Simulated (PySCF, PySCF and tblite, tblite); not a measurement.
**C7H11N: a path driven as ring inversion, and NMR exchange**

How fast is ring inversion in C7H11N (`N#CC1CCCCC1`), and when do the exchanging lines merge?

Programs: PySCF 2.14.0 with density-fitted response routines of our own, and tblite 0.8.0. All values are computed, except where a source is named. Atoms count from 0 throughout.

## 1. The molecule as given

19 atoms, charge 0, multiplicity 1; geometry from: force field or distance geometry start.

Bonds of the start (Å): C1–C2 1.46, C2–C3 1.54, C2–C7 1.54, C2–H8 1.10, C3–C4 1.52, C3–H10 1.11, C3–H9 1.09, C4–C5 1.53, C4–H11 1.09, C4–H12 1.10, C5–C6 1.52, C5–H13 1.10, C5–H14 1.10, C6–C7 1.52, C6–H15 1.11, C6–H16 1.09, C7–H17 1.11, C7–H18 1.10, N0–C1 1.17.

## 2. GFN2-xTB relaxation, start minimum

The job: settings as JSON, then the geometry in Å.

```
{"job": {"xc": "GFN2-xTB", "basis": "xTB", "kind": "relax"}, "charge": 0, "multiplicity": 1}
N      2.063600    -3.137600     0.347000
C      1.666700    -2.140300    -0.130500
C      1.193700    -0.889500    -0.715400
C      1.708300     0.322700     0.080300
C      0.797200     1.527200    -0.040400
C     -0.612200     1.243200     0.481200
C     -1.026500    -0.217700     0.342100
C     -0.344200    -0.891600    -0.838600
H      1.598100    -0.828200    -1.735100
H      2.717100     0.567300    -0.246000
H      1.797500     0.060100     1.152300
H      1.221700     2.383800     0.485300
H      0.732300     1.817600    -1.095100
H     -0.665300     1.527700     1.538600
H     -1.323200     1.895300    -0.044900
H     -0.772100    -0.761000     1.277100
H     -2.115800    -0.277600     0.248900
H     -0.735000    -1.922900    -0.960100
H     -0.636800    -0.351200    -1.748300
```

Run with:

```console
$ OMP_NUM_THREADS=1 python ens_run.py task.json out
```

This one command runs the whole study; its stages follow in the order run.

Output:

```text
step      E/eV     max force
  0    -639.22694    3.727
  1    -638.96650   11.821
  2    -639.31341    1.064
  3    -639.32150    0.444
  4    -639.33013    0.573
  5    -639.33451    0.487
  6    -639.33828    0.176
  7    -639.33990    0.113
  8    -639.34169    0.230
  9    -639.34335    0.223
 10    -639.34513    0.128
 11    -639.34682    0.110
 12    -639.34871    0.208
 13    -639.35095    0.231
 14    -639.35334    0.136
 15    -639.35536    0.113
 16    -639.35690    0.128
 17    -639.35802    0.121
 18    -639.35882    0.069
 19    -639.35944    0.052
 20    -639.35991    0.079
 21    -639.36027    0.077
 22    -639.36058    0.045
 23    -639.36085    0.044
 24    -639.36110    0.057
 25    -639.36131    0.047
 26    -639.36148    0.028
 27    -639.36164    0.026
 28    -639.36180    0.039
 29    -639.36196    0.043
 30    -639.36211    0.027
 31    -639.36221    0.023
 32    -639.36227    0.020
 33    -639.36232    0.021
 34    -639.36237    0.017
 35    -639.36242    0.021
 36    -639.36246    0.018
 37    -639.36249    0.014
 38    -639.36252    0.012
 39    -639.36254    0.011
 40    -639.36256    0.009
 41    -639.36257    0.008
 42    -639.36258    0.008
 43    -639.36260    0.009
 44    -639.36261    0.009
 45    -639.36262    0.007
 46    -639.36263    0.007
 47    -639.36264    0.007
 48    -639.36265    0.008
 49    -639.36266    0.008
 50    -639.36267    0.009
 51    -639.36268    0.010
 52    -639.36269    0.009
 53    -639.36271    0.009
 54    -639.36272    0.006
 55    -639.36273    0.006
 56    -639.36274    0.007
 57    -639.36275    0.009
 58    -639.36276    0.007
 59    -639.36277    0.007
 60    -639.36278    0.006
 61    -639.36278    0.008
 62    -639.36279    0.007
 63    -639.36280    0.005
 64    -639.36280    0.005
 65    -639.36281    0.006
 66    -639.36281    0.005
 67    -639.36281    0.007
 68    -639.36282    0.013
 69    -639.36282    0.006
 70    -639.36283    0.005
 71    -639.36284    0.006
 72    -639.36284    0.006
 73    -639.36285    0.006
 74    -639.36285    0.008
 75    -639.36286    0.008
 76    -639.36287    0.005
 77    -639.36287    0.005
 78    -639.36287    0.004
 79    -639.36288    0.005
 80    -639.36288    0.004
 81    -639.36288    0.004
 82    -639.36288    0.004
 83    -639.36289    0.004
 84    -639.36289    0.004
 85    -639.36289    0.004
 86    -639.36290    0.004
 87    -639.36290    0.004
 88    -639.36291    0.006
 89    -639.36291    0.007
 90    -639.36292    0.006
 91    -639.36293    0.005
 92    -639.36293    0.004
 93    -639.36293    0.004
 94    -639.36293    0.003
 95    -639.36293    0.003
```

Gain 0.136 eV; displacement 0.08 Å root mean square.

## 3. Relaxed scan, ring torsion 1 driven

The job: settings as JSON, then the geometry in Å.

```
{"job": {"xc": "GFN2-xTB", "basis": "xTB", "coordinate": [["t", [2, 3, 4, 5], 1.0]], "kind": "drive"}, "charge": 0, "multiplicity": 1}
N      1.918495    -3.077489     0.403012
C      1.605964    -2.104852    -0.110914
C      1.192399    -0.871026    -0.734812
C      1.698414     0.318524     0.107052
C      0.781981     1.521371    -0.082770
C     -0.608426     1.236779     0.499138
C     -0.977800    -0.246852     0.371881
C     -0.344015    -0.850250    -0.875787
H      1.645113    -0.840063    -1.732971
H      2.720744     0.564657    -0.185358
H      1.715695     0.044060     1.164100
H      1.215651     2.396024     0.404210
H      0.706622     1.745862    -1.148841
H     -0.634385     1.522128     1.552049
H     -1.345986     1.849049    -0.022910
H     -0.629769    -0.801423     1.245808
H     -2.062457    -0.356245     0.327891
H     -0.710464    -1.866800    -1.034527
H     -0.622820    -0.256065    -1.748001
```

Output:

```text
point  coordinate     E/eV
  0     53.700     -639.32268
  1     40.600     -639.23843
  2     27.200     -639.15635
  3     13.300     -639.11611
  4     -0.600     -639.14393
  5    -14.400     -639.23855
  6    -27.800     -639.37654
  7    -40.800     -639.49956
  8    -53.400     -639.57321
  9    -65.300     -639.55185
```

The highest point is number 3, 4.8 kcal/mol above the first.

## 4. Relaxed scan, ring torsion 4 driven

The job: settings as JSON, then the geometry in Å.

```
{"job": {"xc": "GFN2-xTB", "basis": "xTB", "coordinate": [["t", [5, 6, 7, 2], 1.0]], "kind": "drive"}, "charge": 0, "multiplicity": 1}
N      1.780720    -2.296968     1.410587
C      1.506731    -1.696062     0.477018
C      1.161643    -0.937690    -0.702631
C      1.667075     0.506433    -0.566817
C      0.937886     1.229762     0.561738
C     -0.569215     1.212527     0.323233
C     -1.072996    -0.223854     0.215503
C     -0.359371    -0.958385    -0.915717
H      1.657706    -1.421551    -1.554246
H      1.489023     1.025457    -1.511873
H      2.743103     0.504651    -0.378255
H      1.160929     0.735966     1.510505
H      1.294894     2.259582     0.626525
H     -1.079878     1.723718     1.141158
H     -0.797767     1.748938    -0.601449
H     -0.887923    -0.745139     1.157738
H     -2.149588    -0.230372     0.033400
H     -0.710207    -1.991397    -0.972893
H     -0.582047    -0.471201    -1.868246
```

Output:

```text
point  coordinate     E/eV
  0     44.500     -639.52850
  1     31.200     -639.40966
  2     17.400     -639.26982
  3      3.200     -639.15557
  4    -11.300     -639.11033
  5    -25.600     -639.14528
  6    -39.600     -639.23086
  7    -53.200     -639.31887
  8    -66.100     -639.35931
```

The highest point is number 4, 9.6 kcal/mol above the first.

## 5. Nudged elastic band, leg 1

The job: settings as JSON, then the geometry in Å.

```
{"job": {"xc": "GFN2-xTB", "basis": "xTB", "kind": "neb"}, "charge": 0, "multiplicity": 1}
N      1.918495    -3.077489     0.403012
C      1.605964    -2.104852    -0.110914
C      1.192399    -0.871026    -0.734812
C      1.698414     0.318524     0.107052
C      0.781981     1.521371    -0.082770
C     -0.608426     1.236779     0.499138
C     -0.977800    -0.246852     0.371881
C     -0.344015    -0.850250    -0.875787
H      1.645113    -0.840063    -1.732971
H      2.720744     0.564657    -0.185358
H      1.715695     0.044060     1.164100
H      1.215651     2.396024     0.404210
H      0.706622     1.745862    -1.148841
H     -0.634385     1.522128     1.552049
H     -1.345986     1.849049    -0.022910
H     -0.629769    -0.801423     1.245808
H     -2.062457    -0.356245     0.327891
H     -0.710464    -1.866800    -1.034527
H     -0.622820    -0.256065    -1.748001
```

Output:

```text
image   E - E0 / eV
  0       0.0000
  1       0.0888
  2       0.2283
  3       0.2201
  4       0.0485
  5      -0.1333
  6      -0.2168
```

The highest point is number 2, 5.3 kcal/mol above the first.

## 6. Saddle search, leg 1

The job: settings as JSON, then the geometry in Å.

```
{"job": {"xc": "GFN2-xTB", "basis": "xTB", "kind": "saddle"}, "charge": 0, "multiplicity": 1}
N      1.415745    -2.931555     0.814125
C      1.132582    -2.048935     0.144711
C      0.766572    -0.918789    -0.680107
C      1.385585     0.354968    -0.050144
C      0.443709     1.532955     0.271359
C     -1.051019     1.218280     0.469279
C     -1.359281    -0.272588     0.456831
C     -0.762588    -0.883217    -0.802689
H      1.200697    -1.095379    -1.671365
H      2.157075     0.727617    -0.725892
H      1.895626     0.057342     0.869598
H      0.826561     1.997561     1.180611
H      0.535225     2.277874    -0.520814
H     -1.402642     1.661063     1.402601
H     -1.620039     1.681890    -0.339862
H     -0.942241    -0.763739     1.338178
H     -2.441239    -0.416207     0.470600
H     -1.135456    -1.898581    -0.958044
H     -1.044872    -0.280558    -1.668976
```

Output:

```text
step      E/eV     max force
  0    -639.13468   0.0689
  1    -639.12421   0.0904
  2    -639.11620   0.1903
  3    -639.12077   0.0333
  4    -639.11784   0.0556
  5    -639.11684   0.0632
  6    -639.11726   0.0260
  7    -639.11745   0.0906
  8    -639.11740   0.0094
  9    -639.11758   0.0291
 10    -639.11747   0.0046
 11    -639.11758   0.0057
 12    -639.11771   0.0102
 13    -639.11784   0.0102
 14    -639.11806   0.0179
 15    -639.11831   0.0185
 16    -639.11861   0.0108
 17    -639.11906   0.0332
 18    -639.11879   0.0036
 19    -639.09189   0.6356
 20    -639.12405   0.0467
 21    -639.12431   0.0128
 22    -639.12507   0.0862
 23    -639.12491   0.0193
 24    -639.12544   0.0250
 25    -639.12592   0.0088
 26    -639.12641   0.0306
 27    -639.12616   0.0028
lowest wavenumbers (cm-1): -157.5 37.1 163.7 215.5 311.9 390.4
```

Point group C1; 1 imaginary mode, 158i cm⁻¹, carried by C3, H10, H9, C4. It was not shown to link both ends.

## 7. Saddle search, leg 1

The job: settings as JSON, then the geometry in Å.

```
{"job": {"xc": "GFN2-xTB", "basis": "xTB", "kind": "saddle"}, "charge": 0, "multiplicity": 1}
N      1.408124    -2.899787     0.861799
C      1.127108    -2.029452     0.175228
C      0.763930    -0.919706    -0.677831
C      1.392158     0.373672    -0.096686
C      0.448282     1.522766     0.325573
C     -1.055549     1.213699     0.442900
C     -1.364901    -0.276708     0.453793
C     -0.764581    -0.894253    -0.800131
H      1.194309    -1.124502    -1.665629
H      2.100868     0.767822    -0.827175
H      1.984495     0.082030     0.774732
H      0.805372     1.894087     1.287334
H      0.566036     2.342644    -0.385705
H     -1.447537     1.681156     1.347379
H     -1.583257     1.659625    -0.404459
H     -0.949034    -0.757433     1.342315
H     -2.446629    -0.422309     0.467172
H     -1.128400    -1.913441    -0.949866
H     -1.050795    -0.299911    -1.670743
```

Output:

```text
step      E/eV     max force
  0    -639.11611   0.0538
  1    -639.11645   0.0625
  2    -639.11686   0.0338
  3    -639.11704   0.0351
  4    -639.11721   0.1246
  5    -639.11722   0.0323
  6    -639.11745   0.0332
  7    -639.11768   0.0500
  8    -639.11802   0.0524
  9    -639.11845   0.0500
 10    -639.11913   0.0872
 11    -639.12024   0.0516
 12    -639.12132   0.1359
 13    -639.12086   0.0132
 14    -639.12169   0.0415
 15    -639.12120   0.0072
 16    -639.12169   0.0085
 17    -639.12219   0.0148
 18    -639.12270   0.0139
 19    -639.12341   0.0235
 20    -639.12410   0.0227
 21    -639.12501   0.0250
 22    -639.12573   0.0461
 23    -639.12633   0.0380
 24    -639.12671   0.0478
 25    -639.12690   0.0093
 26    -639.12698   0.0086
 27    -639.12699   0.0010
lowest wavenumbers (cm-1): -148.4 41.3 163.7 216.3 309.0 393.3
```

Point group C1; 1 imaginary mode, 148i cm⁻¹, carried by C3, H10, H9, C4. It was not shown to link both ends.

## 8. Nudged elastic band, leg 2

The job: settings as JSON, then the geometry in Å.

```
{"job": {"xc": "GFN2-xTB", "basis": "xTB", "kind": "neb"}, "charge": 0, "multiplicity": 1}
N      1.784614    -2.297103     1.412088
C      1.509909    -1.696790     0.478343
C      1.163493    -0.938684    -0.701074
C      1.667724     0.505816    -0.565007
C      0.937334     1.228355     0.563093
C     -0.569295     1.210998     0.322320
C     -1.072297    -0.225714     0.215972
C     -0.357637    -0.961713    -0.913697
H      1.659902    -1.421660    -1.552930
H      1.489964     1.025042    -1.509945
H      2.743590     0.504782    -0.375774
H      1.158796     0.733337     1.511566
H      1.294262     2.258076     0.629651
H     -1.080943     1.722909     1.139138
H     -0.796557     1.746109    -0.603453
H     -0.887259    -0.745647     1.158971
H     -2.148842    -0.233181     0.033498
H     -0.707066    -1.995396    -0.967805
H     -0.581350    -0.477609    -1.867574
```

Output:

```text
image   E - E0 / eV
  0       0.0000
  1       0.1095
  2       0.3298
  3       0.4690
  4       0.3972
  5       0.2595
  6       0.2168
```

The highest point is number 3, 10.8 kcal/mol above the first.

## 9. Saddle search, leg 2

The job: settings as JSON, then the geometry in Å.

```
{"job": {"xc": "GFN2-xTB", "basis": "xTB", "kind": "saddle"}, "charge": 0, "multiplicity": 1}
N      1.977394    -2.277958     1.206217
C      1.472295    -1.672529     0.377983
C      0.805447    -0.911847    -0.655665
C      1.213640     0.557389    -0.515452
C      0.580067     1.114581     0.751110
C     -0.918915     1.266570     0.530850
C     -1.605087     0.009315    -0.040269
C     -0.719274    -1.155446    -0.538816
H      1.163240    -1.301668    -1.616336
H      0.869869     1.121929    -1.384858
H      2.303038     0.627679    -0.471892
H      0.782663     0.437182     1.583564
H      1.007768     2.087577     0.999916
H     -1.396052     1.541110     1.473051
H     -1.072407     2.097920    -0.161608
H     -2.274698    -0.396617     0.718892
H     -2.237134     0.329243    -0.870190
H     -0.862008    -2.007482     0.130474
H     -1.089846    -1.466949    -1.516971
```

Output:

```text
step      E/eV     max force
  0    -639.11074   0.0247
  1    -639.11282   0.1334
  2    -639.11127   0.0266
  3    -639.11227   0.0343
  4    -639.11326   0.0149
  5    -639.11436   0.0651
  6    -639.11376   0.0071
  7    -639.11437   0.0136
  8    -639.11490   0.0159
  9    -639.11535   0.0159
 10    -639.11573   0.0168
 11    -639.11606   0.0090
 12    -639.11641   0.0275
 13    -639.11622   0.0033
lowest wavenumbers (cm-1): -205.4 31.4 157.6 203.7 313.2 388.9
```

Point group C1; 1 imaginary mode, 205i cm⁻¹, carried by C6, C7, H15, H16. Steps downhill from it reached both ends.

## 10. Shieldings, start: BHandHLYP/pcSseg-1 in water

The job: settings as JSON, then the geometry in Å.

```
{"job": {"kind": "nmr", "xc": "BHandHLYP", "basis": "pcSseg-1", "solvent": "water", "pop": false}, "charge": 0, "multiplicity": 1}
N      1.918495    -3.077489     0.403012
C      1.605964    -2.104852    -0.110914
C      1.192399    -0.871026    -0.734812
C      1.698414     0.318524     0.107052
C      0.781981     1.521371    -0.082770
C     -0.608426     1.236779     0.499138
C     -0.977800    -0.246852     0.371881
C     -0.344015    -0.850250    -0.875787
H      1.645113    -0.840063    -1.732971
H      2.720744     0.564657    -0.185358
H      1.715695     0.044060     1.164100
H      1.215651     2.396024     0.404210
H      0.706622     1.745862    -1.148841
H     -0.634385     1.522128     1.552049
H     -1.345986     1.849049    -0.022910
H     -0.629769    -0.801423     1.245808
H     -2.062457    -0.356245     0.327891
H     -0.710464    -1.866800    -1.034527
H     -0.622820    -0.256065    -1.748001
```

Output:

```text
coarse grid: 15488 points
cycle   1  E = -327.7666195017  dE =  1.288e+00  |g| = 4.605e-01  |ddm| = 3.867e+00
cycle   2  E = -327.7491623531  dE =  1.746e-02  |g| = 5.951e-01  |ddm| = 8.292e-01
cycle   3  E = -327.8226300687  dE = -7.347e-02  |g| = 6.948e-02  |ddm| = 4.471e-01
cycle   4  E = -327.8235109237  dE = -8.809e-04  |g| = 3.880e-02  |ddm| = 8.011e-02
cycle   5  E = -327.8238756637  dE = -3.647e-04  |g| = 3.360e-03  |ddm| = 3.275e-02
cycle   6  E = -327.8238785068  dE = -2.843e-06  |g| = 1.126e-03  |ddm| = 4.510e-03
final grid: 148544 points
cycle   7  E = -327.8688739802  dE = -2.690e-05  |g| = 3.825e-03  |ddm| = 2.109e-02
cycle   8  E = -327.8688742474  dE = -2.672e-07  |g| = 3.819e-03  |ddm| = 6.431e-03
cycle   9  E = -327.8688777548  dE = -3.507e-06  |g| = 5.430e-04  |ddm| = 3.259e-03
cycle  10  E = -327.8688777995  dE = -4.468e-08  |g| = 3.373e-04  |ddm| = 5.309e-04
cycle  11  E = -327.8688778221  dE = -2.260e-08  |g| = 2.962e-05  |ddm| = 2.714e-04
cycle  12  E = -327.8688778223  dE = -2.574e-10  |g| = 8.955e-06  |ddm| = 4.863e-05
converged SCF energy = -327.8688778223

GIAO shielding tensors (ppm)
atom      isotropic    diamagn.    paramagn.     s11        s22        s33       span
  0 N       -7.224     342.725    -349.949   -170.083   -148.403    296.815    466.898
  1 C       48.945     260.244    -211.299    -80.399    -69.655    296.887    377.286
  2 C      165.163     248.642     -83.479    156.715    165.173    173.601     16.886
  3 C      159.872     246.435     -86.563    149.623    159.960    170.034     20.411
  4 C      166.404     246.507     -80.103    160.747    168.672    169.792      9.045
  5 C      163.960     245.181     -81.221    156.102    166.795    168.983     12.881
  6 C      167.474     246.851     -79.378    161.820    168.361    172.240     10.419
  7 C      160.346     246.221     -85.875    153.428    160.023    167.588     14.161
  8 H       29.030      28.221       0.809     25.163     26.310     35.615     10.451
  9 H       29.825      28.869       0.956     24.595     28.230     36.649     12.054
 10 H       30.368      31.008      -0.640     26.725     29.051     35.328      8.603
 11 H       30.294      29.195       1.099     25.053     27.910     37.920     12.867
 12 H       30.558      30.734      -0.176     26.814     27.892     36.968     10.154
 13 H       30.235      30.244      -0.009     25.263     28.165     37.276     12.013
 14 H       30.263      30.116       0.147     25.110     28.146     37.534     12.424
 15 H       30.351      32.013      -1.662     26.683     28.627     35.744      9.061
 16 H       30.288      30.456      -0.168     24.923     28.089     37.851     12.928
 17 H       30.149      30.602      -0.453     25.207     28.609     36.630     11.422
 18 H       30.089      31.123      -1.034     26.404     27.416     36.447     10.043
```

It took 15 s on 1 thread of AMD EPYC 9R45, shared host; peak memory 0.95 GiB.

In short: HOMO -9.88 eV, LUMO 1.79 eV; dipole 5.49 D.

(Continued in part 2 of 2.)
